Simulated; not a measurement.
CH5BrO2Si, SMILES O[SiH](O)CBr: vertical energies of changing the electron count, run with the DFT code, driven from Python.

Script `run_ip.py`:
```python
# -*- coding: utf-8 -*-
from dataclasses import dataclass

import dft as az
from ase import Atoms


@dataclass(frozen=True)
class Options:
    basis_set: str = "def2-SVPD"
    xc: str = "b3lyp"


settings = Options()


def total_energy(molecule, charge=0, unpaired=0):
    calc = (
        molecule.calculation()
        .basis(gaussian=settings.basis_set)
        .functional(settings.xc)
    )
    if charge:
        calc = calc.charge(charge)
    if unpaired:
        calc = calc.spin("collinear", total=unpaired)
    return calc.run(threads=1).report["free_energy_ev"]


def main():
    atoms = Atoms(["O", "Si", "O", "C", "Br", "H", "H", "H", "H", "H"], positions=[
        (1.5883, -0.0529, 0.8455),
        (0.4246, -0.1349, -0.3946),
        (0.5384, -1.674, -0.9967),
        (-1.2133, 0.3091, 0.1214),
        (-1.3167, 2.0836, 0.8835),
        (1.6701, 0.9045, 1.1827),
        (0.8992, 0.7924, -1.4557),
        (1.1513, -2.244, -0.4365),
        (-1.67, -0.3529, 0.941),
        (-1.9887, 0.3181, -0.6877),
    ])
    ch5bro2si = az.Crystal.molecule_from_ase(atoms)

    parent = total_energy(ch5bro2si, 0, 0)
    cation = total_energy(ch5bro2si, 1, 1)
    print(f"E(N)   = {parent:.5f} eV")
    print(f"E(N-1) = {cation:.5f} eV  (1 unpaired)")
    print(f"vertical ionisation energy {cation - parent:.3f} eV")


if __name__ == "__main__":
    main()
```

What does it cost to change the electron count at this fixed geometry?

At this unrelaxed geometry removing an electron costs 10.19 eV.

What the script printed:

```console
$ python run_ip.py
E(N)   = -83125.80300 eV
E(N-1) = -83115.60866 eV  (1 unpaired)
vertical ionisation energy 10.194 eV
```

Reading the output:
- Total energies depend on the basis set; only differences at equal settings carry meaning.
- The geometry is a force-field or estimated start, not a minimum of this method, and the basis set is short of its limit. All parts are taken at fixed geometry, without zero-point energy. At an unrelaxed start these energies can be a whole eV from those at the minimum, and a small affinity can change sign.
- b3lyp holds the VWN-RPA fit, as in Gaussian; the form of ORCA and Turbomole is b3lyp5.
- Timing: 78 s on 1 thread of Arm Neoverse V1 (shared host), peak memory 0.77 GiB.
